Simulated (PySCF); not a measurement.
# Ways to converge the SCF of InSn (quartet), part 2 of 2

PySCF 2.14.0; each run moves one setting of the base script, with the edits that it forces.

### 4 Level shift 0.3 hartree

Edit 2 changes level shift: none → 0.3 hartree.

The input, input.py:

```python
from pyscf import gto, scf, mcscf

mol = gto.M(
    atom='In 0 0 0; Sn 0 0 3.151',
    basis='def2-svp',
    ecp={'In': 'def2-svp', 'Sn': 'def2-svp'},
    charge=0,
    spin=3,
    verbose=4,
)
mf = scf.ROHF(mol)
mf.level_shift = 0.3
mf.kernel()
mc = mcscf.CASSCF(mf, 6, 5)
mc.kernel()
mc.analyze()
mf.dip_moment()
print('orbital energies (hartree):', mf.mo_energy[..., max(0, mol.nelec[1]-3):mol.nelec[0]+3].round(4))
```

Launch:

```
> OMP_NUM_THREADS=1 python input.py
```

What it wrote:

```text
[... 20 set-up lines left out, the same as in an earlier log ...]
******** <class 'pyscf.scf.rohf.ROHF'> ********
method = ROHF
[... 2 set-up lines left out, the same as in an earlier log ...]
level_shift factor = 0.3
[... 9 set-up lines left out, the same as in an earlier log ...]
num. doubly occ = 20  num. singly occ = 3
[... 1 set-up line left out, the same as in an earlier log ...]
init E= -357.535275356528
  HOMO = -0.676775143943563  LUMO = -0.430674162751139  gap/eV = 6.69675
cycle= 1 E= -401.995157683883  delta_E= -44.5  |g|= 1.61  |ddm|= 9.19
  HOMO = 0.252271419859302  LUMO = 0.344562899961334  gap/eV = 2.51138
cycle= 2 E= -402.539522553234  delta_E= -0.544  |g|= 0.384  |ddm|= 2.38
  HOMO = 0.0432376700937393  LUMO = 0.341825958319911  gap/eV = 8.12500
cycle= 3 E= -402.574999260009  delta_E= -0.0355  |g|= 0.0658  |ddm|= 0.427
  HOMO = 0.0554095642177752  LUMO = 0.327709728570891  gap/eV = 7.40966
cycle= 4 E= -402.578482159998  delta_E= -0.00348  |g|= 0.0257  |ddm|= 0.134
  HOMO = 0.0570808185080004  LUMO = 0.326033496015273  gap/eV = 7.31858
cycle= 5 E= -402.579654176343  delta_E= -0.00117  |g|= 0.015  |ddm|= 0.0705
  HOMO = 0.0579225893283701  LUMO = 0.323036214604507  gap/eV = 7.21411
cycle= 6 E= -402.580259835006  delta_E= -0.000606  |g|= 0.00706  |ddm|= 0.0566
  HOMO = 0.0574182175051788  LUMO = 0.323497689542182  gap/eV = 7.24039
cycle= 7 E= -402.580458261855  delta_E= -0.000198  |g|= 0.00406  |ddm|= 0.028
  HOMO = 0.0585605631259684  LUMO = 0.322548108395181  gap/eV = 7.18347
cycle= 8 E= -402.580542581985  delta_E= -8.43e-05  |g|= 0.00245  |ddm|= 0.0191
  HOMO = 0.0590692043516309  LUMO = 0.322181461266865  gap/eV = 7.15965
cycle= 9 E= -402.580585122628  delta_E= -4.25e-05  |g|= 0.00149  |ddm|= 0.0153
  HOMO = 0.0590433139337948  LUMO = 0.322167265867095  gap/eV = 7.15997
cycle= 10 E= -402.580600072731  delta_E= -1.5e-05  |g|= 0.000874  |ddm|= 0.00846
  HOMO = 0.0593189338741836  LUMO = 0.32197557551938  gap/eV = 7.14725
cycle= 11 E= -402.580605578502  delta_E= -5.51e-06  |g|= 0.000593  |ddm|= 0.00582
  HOMO = 0.0593256942676818  LUMO = 0.321958305228331  gap/eV = 7.14660
cycle= 12 E= -402.580607385851  delta_E= -1.81e-06  |g|= 0.000361  |ddm|= 0.00295
  HOMO = 0.0593894826232965  LUMO = 0.321914619584517  gap/eV = 7.14367
cycle= 13 E= -402.58060803191  delta_E= -6.46e-07  |g|= 0.000239  |ddm|= 0.00175
  HOMO = 0.0594087486256878  LUMO = 0.321907683848134  gap/eV = 7.14296
cycle= 14 E= -402.58060828251  delta_E= -2.51e-07  |g|= 0.000156  |ddm|= 0.00111
  HOMO = 0.0594068226123299  LUMO = 0.321906769322682  gap/eV = 7.14299
cycle= 15 E= -402.580608370264  delta_E= -8.78e-08  |g|= 9.27e-05  |ddm|= 0.000665
  HOMO = 0.0594084899645584  LUMO = 0.321904069322694  gap/eV = 7.14287
cycle= 16 E= -402.580608397594  delta_E= -2.73e-08  |g|= 5.59e-05  |ddm|= 0.000379
  HOMO = 0.0594075530624255  LUMO = 0.321903838774102  gap/eV = 7.14289
cycle= 17 E= -402.580608406131  delta_E= -8.54e-09  |g|= 3.17e-05  |ddm|= 0.000216
  HOMO = 0.0594081628108985  LUMO = 0.321902520597182  gap/eV = 7.14284
cycle= 18 E= -402.580608408668  delta_E= -2.54e-09  |g|= 1.81e-05  |ddm|= 0.000104
  HOMO = 0.0594088193311054  LUMO = 0.321902463962  gap/eV = 7.14282
cycle= 19 E= -402.58060840951  delta_E= -8.42e-10  |g|= 9.93e-06  |ddm|= 5.29e-05
  HOMO = -0.090595023700834  LUMO = 0.0219053992147746  gap/eV = 3.06129
Extra cycle  E= -402.580608409718  delta_E= -2.08e-10  |g|= 1.24e-05  |ddm|= 7.56e-05
converged SCF energy = -402.580608409718

******** <class 'pyscf.mcscf.mc1step.CASSCF'> ********
CAS (4e+1e, 6o), ncore = 19, nvir = 27
max_cycle_macro = 50
max_cycle_micro = 4
conv_tol = 1e-07
conv_tol_grad = None
orbital rotation max_stepsize = 0.02
orbital rotation threshold for CI restart = 0.01
augmented hessian ah_max_cycle = 30
augmented hessian ah_conv_tol = 1e-12
augmented hessian ah_linear dependence = 1e-14
augmented hessian ah_level shift = 1e-08
augmented hessian ah_start_tol = 2.5
augmented hessian ah_start_cycle = 3
augmented hessian ah_grad_trust_region = 3
kf_trust_region = 3
kf_interval = 4
ci_response_space = 4
ci_grad_trust_region = 3
with_dep4 0
natorb = False
canonicalization = True
sorting_mo_energy = False
ao2mo_level = 2
internal_rotation = False
******** <class 'pyscf.fci.direct_spin1.FCISolver'> ********
max. cycles = 50
conv_tol = 1e-08
davidson only = False
linear dependence = 1e-12
level shift = 0.001
max iter space = 12
nroots = 1
pspace_size = 400
spin = None
CASCI E = -402.590728810761  S^2 = 3.7500000
Set conv_tol_grad to 0.000316228
macro iter   1 ( 21 JK    4 micro), CASSCF E = -402.600179196405  dE = -9.45038564e-03  S^2 = 3.7500000
               |grad[o]|=0.0173  |grad[c]|=0.014  |ddm|=0.0421  |maxRot[o]|=0.312
macro iter   2 ( 21 JK    4 micro), CASSCF E = -402.602352677386  dE = -2.17348098e-03  S^2 = 3.7500000
               |grad[o]|=0.0108  |grad[c]|=0.00477  |ddm|=0.0333  |maxRot[o]|=0.159
macro iter   3 ( 12 JK    4 micro), CASSCF E = -402.602432211895  dE = -7.95345097e-05  S^2 = 3.7500000
               |grad[o]|=0.00303  |grad[c]|=0.000352  |ddm|=0.00976  |maxRot[o]|=0.0322
macro iter   4 (  7 JK    2 micro), CASSCF E = -402.602433443552  dE = -1.23165631e-06  S^2 = 3.7500000
               |grad[o]|=0.000347  |grad[c]|=5.86e-05  |ddm|=0.000466  |maxRot[o]|=0.00477
macro iter   5 (  3 JK    1 micro), CASSCF E = -402.602433450270  dE = -6.71815314e-09  S^2 = 3.7500000
               |grad[o]|=3.64e-05  |grad[c]|=2.3e-05  |ddm|=0.000153  |maxRot[o]|=0.000151
1-step CASSCF converged in   5 macro ( 64 JK  15 micro) steps
CASSCF canonicalization
Density matrix diagonal elements [1.9263997  1.00069779 0.99771796 0.99771796 0.03873329 0.03873329]
CASSCF energy = -402.602433450270
CASCI E = -402.602433450270  E(CI) = -3.62817899048753  S^2 = 3.7500000
Natural occ [1.92647989 1.0006176  0.99817569 0.99817569 0.03827556 0.03827556]
Natural orbital (expansion on meta-Lowdin AOs) in CAS space
               #1        #2        #3        #4        #5
0 In 4s          0.02325   0.00191  -0.00000   0.00000   0.00000
0 In 5s         -0.97373  -0.02016   0.00000   0.00000   0.00000
0 In 6s         -0.07071   0.02103  -0.00000   0.00000   0.00000
0 In 7s         -0.04027  -0.02199   0.00000   0.00000  -0.00000
0 In 4px         0.01217  -0.02349   0.00000   0.00000  -0.00000
0 In 4py         0.00000   0.00000  -0.02204   0.02720   0.01457
0 In 4pz        -0.00000  -0.00000  -0.02720  -0.02204  -0.10395
0 In 5px         0.01493   0.15370  -0.00000  -0.00000  -0.00000
0 In 5py         0.00000  -0.00000   0.00924  -0.01140  -0.00574
0 In 5pz        -0.00000   0.00000   0.01140   0.00924   0.04094
0 In 6px         0.01636   0.13596   0.00000   0.00000  -0.00000
0 In 6py        -0.00000  -0.00000   0.22316  -0.27541  -0.12068
0 In 6pz        -0.00000  -0.00000  -0.27541  -0.22316  -0.86098
0 In 7px         0.05372   0.59658  -0.00000  -0.00000  -0.00000
0 In 7py        -0.00000   0.00000  -0.06742   0.08320  -0.04486
0 In 7pz        -0.00000   0.00000   0.08320   0.06742  -0.32010
0 In 4dxy       -0.00000   0.00000   0.05199   0.04213  -0.08284
0 In 4dyz       -0.05014   0.06399  -0.00000  -0.00000   0.00000
0 In 4dz^2       0.00000  -0.00000   0.04213  -0.05199   0.01161
0 In 4dxz       -0.00000  -0.00000  -0.00000   0.00000   0.00000
0 In 4dx2-y2     0.00000   0.00000  -0.00000  -0.00000  -0.00000
0 In 5dxy        0.00000   0.00000   0.05074   0.04112  -0.18042
0 In 5dyz       -0.01704  -0.07989   0.00000   0.00000  -0.00000
0 In 5dz^2       0.00000   0.00000  -0.04112   0.05074  -0.02529
0 In 5dxz        0.00000   0.00000  -0.00000   0.00000   0.00000
0 In 5dx2-y2     0.00000   0.00000   0.00000   0.00000   0.00000
1 Sn 4s         -0.00256   0.00455  -0.00000  -0.00000  -0.00000
1 Sn 5s          0.17219  -0.10303   0.00000   0.00000   0.00000
1 Sn 6s          0.02065   0.01133   0.00000   0.00000   0.00000
1 Sn 7s         -0.03517  -0.00219   0.00000  -0.00000   0.00000
1 Sn 4px         0.04408  -0.00520   0.00000   0.00000   0.00000
1 Sn 4py         0.00000   0.00000  -0.05864   0.07237  -0.00291
1 Sn 4pz         0.00000   0.00000   0.07237   0.05864  -0.02075
1 Sn 5px         0.02119  -0.17381   0.00000   0.00000  -0.00000
1 Sn 5py        -0.00000  -0.00000   0.02439  -0.03010   0.00099
1 Sn 5pz         0.00000  -0.00000  -0.03010  -0.02439   0.00704
1 Sn 6px         0.02929  -0.15196   0.00000   0.00000  -0.00000
1 Sn 6py        -0.00000  -0.00000   0.57665  -0.71165   0.03963
1 Sn 6pz         0.00000   0.00000   0.71165   0.57665  -0.28273
1 Sn 7px        -0.03570   0.72209  -0.00000  -0.00000   0.00000
1 Sn 7py         0.00000  -0.00000  -0.02519   0.03109   0.00903
1 Sn 7pz        -0.00000   0.00000  -0.03109  -0.02519  -0.06446
1 Sn 4dxy        0.00000   0.00000   0.02076   0.01682   0.02209
1 Sn 4dyz        0.04974  -0.04385   0.00000   0.00000   0.00000
1 Sn 4dz^2       0.00000   0.00000  -0.01682   0.02076   0.00310
1 Sn 4dxz       -0.00000   0.00000   0.00000   0.00000  -0.00000
1 Sn 4dx2-y2     0.00000  -0.00000   0.00000   0.00000  -0.00000
1 Sn 5dxy        0.00000   0.00000  -0.02730  -0.02212  -0.00493
1 Sn 5dyz        0.00568   0.04666   0.00000  -0.00000  -0.00000
1 Sn 5dz^2      -0.00000  -0.00000  -0.02212   0.02730   0.00069
1 Sn 5dxz       -0.00000   0.00000   0.00000  -0.00000  -0.00000
1 Sn 5dx2-y2     0.00000  -0.00000  -0.00000   0.00000   0.00000
               #6
0 In 4s          0.00000
0 In 5s          0.00000
0 In 6s          0.00000
0 In 7s         -0.00000
0 In 4px        -0.00000
0 In 4py         0.10395
0 In 4pz         0.01457
0 In 5px        -0.00000
0 In 5py        -0.04094
0 In 5pz        -0.00574
0 In 6px        -0.00000
0 In 6py        -0.86098
0 In 6pz         0.12068
0 In 7px        -0.00000
0 In 7py        -0.32010
0 In 7pz         0.04486
0 In 4dxy        0.01161
0 In 4dyz        0.00000
0 In 4dz^2       0.08284
0 In 4dxz        0.00000
0 In 4dx2-y2    -0.00000
0 In 5dxy        0.02529
0 In 5dyz       -0.00000
0 In 5dz^2      -0.18042
0 In 5dxz        0.00000
0 In 5dx2-y2    -0.00000
1 Sn 4s         -0.00000
1 Sn 5s          0.00000
1 Sn 6s         -0.00000
1 Sn 7s          0.00000
1 Sn 4px        -0.00000
1 Sn 4py        -0.02075
1 Sn 4pz         0.00291
1 Sn 5px        -0.00000
1 Sn 5py         0.00704
1 Sn 5pz        -0.00099
1 Sn 6px        -0.00000
1 Sn 6py         0.28273
1 Sn 6pz         0.03963
1 Sn 7px         0.00000
1 Sn 7py         0.06446
1 Sn 7pz         0.00903
1 Sn 4dxy       -0.00310
1 Sn 4dyz        0.00000
1 Sn 4dz^2       0.02209
1 Sn 4dxz        0.00000
1 Sn 4dx2-y2    -0.00000
1 Sn 5dxy        0.00069
1 Sn 5dyz       -0.00000
1 Sn 5dz^2       0.00493
1 Sn 5dxz        0.00000
1 Sn 5dx2-y2     0.00000
<mo_coeff-mcscf|mo_coeff-hf>  1      1        0.99999997
<mo_coeff-mcscf|mo_coeff-hf>  2      2        0.99999987
<mo_coeff-mcscf|mo_coeff-hf>  3      3        0.99999987
<mo_coeff-mcscf|mo_coeff-hf>  4      4        0.46578706
<mo_coeff-mcscf|mo_coeff-hf>  4      5        0.88489683
<mo_coeff-mcscf|mo_coeff-hf>  5      4        0.88489683
<mo_coeff-mcscf|mo_coeff-hf>  5      5       -0.46578706
<mo_coeff-mcscf|mo_coeff-hf>  6      7        0.99981289
<mo_coeff-mcscf|mo_coeff-hf>  7      6        0.99981289
<mo_coeff-mcscf|mo_coeff-hf>  8      8        0.99999931
<mo_coeff-mcscf|mo_coeff-hf>  9      9        0.99999982
<mo_coeff-mcscf|mo_coeff-hf>  10     11       0.91682205
<mo_coeff-mcscf|mo_coeff-hf>  11     10       0.91682205
<mo_coeff-mcscf|mo_coeff-hf>  12     13       0.98587263
<mo_coeff-mcscf|mo_coeff-hf>  13     12       0.98587263
<mo_coeff-mcscf|mo_coeff-hf>  14     15       0.97164921
<mo_coeff-mcscf|mo_coeff-hf>  15     14       0.97164921
<mo_coeff-mcscf|mo_coeff-hf>  16     17       0.99168343
<mo_coeff-mcscf|mo_coeff-hf>  17     16       0.99168343
<mo_coeff-mcscf|mo_coeff-hf>  18     18       0.99800871
<mo_coeff-mcscf|mo_coeff-hf>  19     19       0.94001724
<mo_coeff-mcscf|mo_coeff-hf>  20     20       0.93822873
<mo_coeff-mcscf|mo_coeff-hf>  21     21       0.99966162
<mo_coeff-mcscf|mo_coeff-hf>  22     22       0.99999235
<mo_coeff-mcscf|mo_coeff-hf>  23     23       0.99999235
<mo_coeff-mcscf|mo_coeff-hf>  24     24       0.86746906
<mo_coeff-mcscf|mo_coeff-hf>  24     29       0.42845716
<mo_coeff-mcscf|mo_coeff-hf>  25     25       0.86746906
<mo_coeff-mcscf|mo_coeff-hf>  25     30       0.42845716
<mo_coeff-mcscf|mo_coeff-hf>  26     26       0.99971351
<mo_coeff-mcscf|mo_coeff-hf>  27     25      -0.46359192
<mo_coeff-mcscf|mo_coeff-hf>  27     30       0.86884117
<mo_coeff-mcscf|mo_coeff-hf>  28     24      -0.46359192
<mo_coeff-mcscf|mo_coeff-hf>  28     29       0.86884117
<mo_coeff-mcscf|mo_coeff-hf>  29     27       0.99933721
<mo_coeff-mcscf|mo_coeff-hf>  30     28       0.99930569
<mo_coeff-mcscf|mo_coeff-hf>  31     31       0.99993020
<mo_coeff-mcscf|mo_coeff-hf>  32     32       0.86834251
<mo_coeff-mcscf|mo_coeff-hf>  32     36       0.44600752
<mo_coeff-mcscf|mo_coeff-hf>  33     33       0.86834251
<mo_coeff-mcscf|mo_coeff-hf>  33     35       0.44600752
<mo_coeff-mcscf|mo_coeff-hf>  34     34       0.99995753
<mo_coeff-mcscf|mo_coeff-hf>  35     33      -0.46231912
<mo_coeff-mcscf|mo_coeff-hf>  35     35       0.85263519
<mo_coeff-mcscf|mo_coeff-hf>  36     32      -0.46231912
<mo_coeff-mcscf|mo_coeff-hf>  36     36       0.85263519
<mo_coeff-mcscf|mo_coeff-hf>  37     37       0.81883268
<mo_coeff-mcscf|mo_coeff-hf>  37     38       0.57401042
<mo_coeff-mcscf|mo_coeff-hf>  38     37      -0.57401042
<mo_coeff-mcscf|mo_coeff-hf>  38     38       0.81883268
<mo_coeff-mcscf|mo_coeff-hf>  39     39       0.97435351
<mo_coeff-mcscf|mo_coeff-hf>  40     40       0.97435351
<mo_coeff-mcscf|mo_coeff-hf>  41     41       0.99996493
<mo_coeff-mcscf|mo_coeff-hf>  42     42       0.46014758
<mo_coeff-mcscf|mo_coeff-hf>  42     43       0.88522471
<mo_coeff-mcscf|mo_coeff-hf>  43     42       0.88522471
<mo_coeff-mcscf|mo_coeff-hf>  43     43      -0.46014758
<mo_coeff-mcscf|mo_coeff-hf>  44     44       0.99998609
<mo_coeff-mcscf|mo_coeff-hf>  45     45       0.99807105
<mo_coeff-mcscf|mo_coeff-hf>  46     46       0.99807105
<mo_coeff-mcscf|mo_coeff-hf>  47     47       1.00000000
<mo_coeff-mcscf|mo_coeff-hf>  48     48       0.98409486
<mo_coeff-mcscf|mo_coeff-hf>  49     49       0.98409486
<mo_coeff-mcscf|mo_coeff-hf>  50     50       1.00000000
<mo_coeff-mcscf|mo_coeff-hf>  51     51       1.00000000
<mo_coeff-mcscf|mo_coeff-hf>  52     52       1.00000000
** Largest CI components **
  [alpha occ-orbitals] [beta occ-orbitals]            CI coefficient
  [0 1 2 3]            [0]                            -0.977909558253
  [1 2 3 4]            [4]                            -0.119394429098
  [1 2 3 5]            [5]                            -0.119394429098
 ** Mulliken pop on meta-lowdin orthogonal AOs  **
 ** Mulliken pop  **
pop of  0 In 4s           1.81767
pop of  0 In 5s           1.89875
pop of  0 In 6s           0.08858
pop of  0 In 7s           0.11020
pop of  0 In 4px          0.01986
pop of  0 In 4py          0.35221
pop of  0 In 4pz          0.35221
pop of  0 In 5px          1.84585
pop of  0 In 5py          1.64959
pop of  0 In 5pz          1.64959
pop of  0 In 6px          0.12835
pop of  0 In 6py          0.15706
pop of  0 In 6pz          0.15706
pop of  0 In 7px          0.44560
pop of  0 In 7py          0.01613
pop of  0 In 7pz          0.01613
pop of  0 In 4dxy         1.74455
pop of  0 In 4dyz         1.75173
pop of  0 In 4dz^2        1.74455
pop of  0 In 4dxz         1.74049
pop of  0 In 4dx2-y2      1.99923
pop of  0 In 5dxy         0.26003
pop of  0 In 5dyz         0.24080
pop of  0 In 5dz^2        0.26003
pop of  0 In 5dxz         0.25951
pop of  0 In 5dx2-y2      0.00077
pop of  1 Sn 4s           1.79153
pop of  1 Sn 5s           1.95841
pop of  1 Sn 6s           0.08253
pop of  1 Sn 7s           0.14847
pop of  1 Sn 4px          0.02920
pop of  1 Sn 4py          0.40116
pop of  1 Sn 4pz          0.40116
pop of  1 Sn 5px          1.80264
pop of  1 Sn 5py          1.60876
pop of  1 Sn 5pz          1.60876
pop of  1 Sn 6px          0.16658
pop of  1 Sn 6py          0.84437
pop of  1 Sn 6pz          0.84437
pop of  1 Sn 7px          0.60839
pop of  1 Sn 7py          0.00374
pop of  1 Sn 7pz          0.00374
pop of  1 Sn 4dxy         1.75982
pop of  1 Sn 4dyz         1.76546
pop of  1 Sn 4dz^2        1.75982
pop of  1 Sn 4dxz         1.75993
pop of  1 Sn 4dx2-y2      1.99889
pop of  1 Sn 5dxy         0.23904
pop of  1 Sn 5dyz         0.22648
pop of  1 Sn 5dz^2        0.23904
pop of  1 Sn 5dxz         0.24007
pop of  1 Sn 5dx2-y2      0.00111
 ** Mulliken atomic charges  **
charge of    0In =      0.29347
charge of    1Sn =     -0.29347
Mulliken spin population analysis on meta-Lowdin AOs:
 ** Mulliken pop on meta-lowdin orthogonal AOs  **
 ** Mulliken pop  **
pop of  0 In 4s           0.00001
pop of  0 In 5s           0.01015
pop of  0 In 6s           0.00057
pop of  0 In 7s           0.00045
pop of  0 In 4px          0.00056
pop of  0 In 4py          0.00120
pop of  0 In 4pz          0.00120
pop of  0 In 5px          0.02324
pop of  0 In 5py          0.00021
pop of  0 In 5pz          0.00021
pop of  0 In 6px          0.01816
pop of  0 In 6py          0.12233
pop of  0 In 6pz          0.12233
pop of  0 In 7px          0.35026
pop of  0 In 7py          0.01280
pop of  0 In 7pz          0.01280
pop of  0 In 4dxy         0.00462
pop of  0 In 4dyz         0.00424
pop of  0 In 4dz^2        0.00462
pop of  0 In 4dxz        -0.00000
pop of  0 In 4dx2-y2     -0.00000
pop of  0 In 5dxy         0.00471
pop of  0 In 5dyz         0.00624
pop of  0 In 5dz^2        0.00471
pop of  0 In 5dxz         0.00000
pop of  0 In 5dx2-y2      0.00000
pop of  1 Sn 4s           0.00002
pop of  1 Sn 5s           0.01174
pop of  1 Sn 6s           0.00012
pop of  1 Sn 7s           0.00001
pop of  1 Sn 4px          0.00006
pop of  1 Sn 4py          0.00867
pop of  1 Sn 4pz          0.00867
pop of  1 Sn 5px          0.03006
pop of  1 Sn 5py          0.00150
pop of  1 Sn 5pz          0.00150
pop of  1 Sn 6px          0.02307
pop of  1 Sn 6py          0.84048
pop of  1 Sn 6pz          0.84048
pop of  1 Sn 7px          0.51685
pop of  1 Sn 7py          0.00156
pop of  1 Sn 7pz          0.00156
pop of  1 Sn 4dxy         0.00070
pop of  1 Sn 4dyz         0.00204
pop of  1 Sn 4dz^2        0.00070
pop of  1 Sn 4dxz         0.00000
pop of  1 Sn 4dx2-y2     -0.00000
pop of  1 Sn 5dxy         0.00122
pop of  1 Sn 5dyz         0.00214
pop of  1 Sn 5dz^2        0.00122
pop of  1 Sn 5dxz         0.00000
pop of  1 Sn 5dx2-y2      0.00000
 ** Mulliken atomic charges  **
charge of    0In =     20.29439
charge of    1Sn =     19.70561
spop of 0 In 4s         0.00001
spop of 0 In 5s         0.01015
spop of 0 In 6s         0.00057
spop of 0 In 7s         0.00045
spop of 0 In 4px        0.00056
spop of 0 In 4py        0.00120
spop of 0 In 4pz        0.00120
spop of 0 In 5px        0.02324
spop of 0 In 5py        0.00021
spop of 0 In 5pz        0.00021
spop of 0 In 6px        0.01816
spop of 0 In 6py        0.12233
spop of 0 In 6pz        0.12233
spop of 0 In 7px        0.35026
spop of 0 In 7py        0.01280
spop of 0 In 7pz        0.01280
spop of 0 In 4dxy       0.00462
spop of 0 In 4dyz       0.00424
spop of 0 In 4dz^2      0.00462
spop of 0 In 4dxz      -0.00000
spop of 0 In 4dx2-y2   -0.00000
spop of 0 In 5dxy       0.00471
spop of 0 In 5dyz       0.00624
spop of 0 In 5dz^2      0.00471
spop of 0 In 5dxz       0.00000
spop of 0 In 5dx2-y2    0.00000
spop of 1 Sn 4s         0.00002
spop of 1 Sn 5s         0.01174
spop of 1 Sn 6s         0.00012
spop of 1 Sn 7s         0.00001
spop of 1 Sn 4px        0.00006
spop of 1 Sn 4py        0.00867
spop of 1 Sn 4pz        0.00867
spop of 1 Sn 5px        0.03006
spop of 1 Sn 5py        0.00150
spop of 1 Sn 5pz        0.00150
spop of 1 Sn 6px        0.02307
spop of 1 Sn 6py        0.84048
spop of 1 Sn 6pz        0.84048
spop of 1 Sn 7px        0.51685
spop of 1 Sn 7py        0.00156
spop of 1 Sn 7pz        0.00156
spop of 1 Sn 4dxy       0.00070
spop of 1 Sn 4dyz       0.00204
spop of 1 Sn 4dz^2      0.00070
spop of 1 Sn 4dxz       0.00000
spop of 1 Sn 4dx2-y2   -0.00000
spop of 1 Sn 5dxy       0.00122
spop of 1 Sn 5dyz       0.00214
spop of 1 Sn 5dz^2      0.00122
spop of 1 Sn 5dxz       0.00000
spop of 1 Sn 5dx2-y2    0.00000
Mulliken atomic spins:
spin of  0In =      0.70561
spin of  1Sn =      2.29439
Dipole moment(X, Y, Z, Debye): -0.00000, -0.00000, -3.82523
orbital energies (hartree): [-1.042  -0.5124 -0.4007 -0.1181 -0.0906 -0.0906  0.0219  0.0219  0.0914]
```

It took 3.3 s on 1 thread of Arm Neoverse V2, shared host.

This run: E(SCF) = -402.580608 Eh (no change), 19 cycles, E(CAS) − E(SCF) = -0.02183 Eh, μ = 3.83 D (of the SCF density).

Natural occupations of the active orbitals: 1.93, 1.00, 1.00, 1.00, 0.04, 0.04. All lie within 0.1 of a whole number.

### 5 Comparison

What follows sums up all 2 parts.

```tsv
run	E(SCF) (hartree)	from base (eV)	cycles	SCF dipole (D)	after the SCF
base	-402.580608	0	14	3.82	CASSCF correlation -0.594 eV
smearing width 0.005 hartree (poor choice)	-402.462377	not comparable	11	0.53	n/a
level shift 0.3 hartree	-402.580608	0.0000	19	3.83	CASSCF correlation -0.594 eV
```

Wall time on 1 thread of Arm Neoverse V2, shared host, start-up included: base 3.4 s; smearing width 0.005 hartree (poor choice) 0.87 s; level shift 0.3 hartree 3.3 s.

Distance from each run's final energy (log10 hartree) by cycle:

```tsv
run	cycle 1	cycle 2	cycle 3	cycle 5	cycle 8	cycle 12
base	-0.1	-0.6	-2.0	-3.1	-4.9	-8.7
smearing width 0.005 hartree (poor choice)	-0.1	-0.7	-1.6	-3.8	-6.5	done
level shift 0.3 hartree	-0.2	-1.4	-2.3	-3.0	-4.2	-6.0
```

**Reading.** No change of the SCF energy comes from level shift 0.3 hartree. The base needs 14 cycles and the run with level shift 0.3 hartree needs 19. Rows marked «poor choice» come from settings spoiled on purpose.
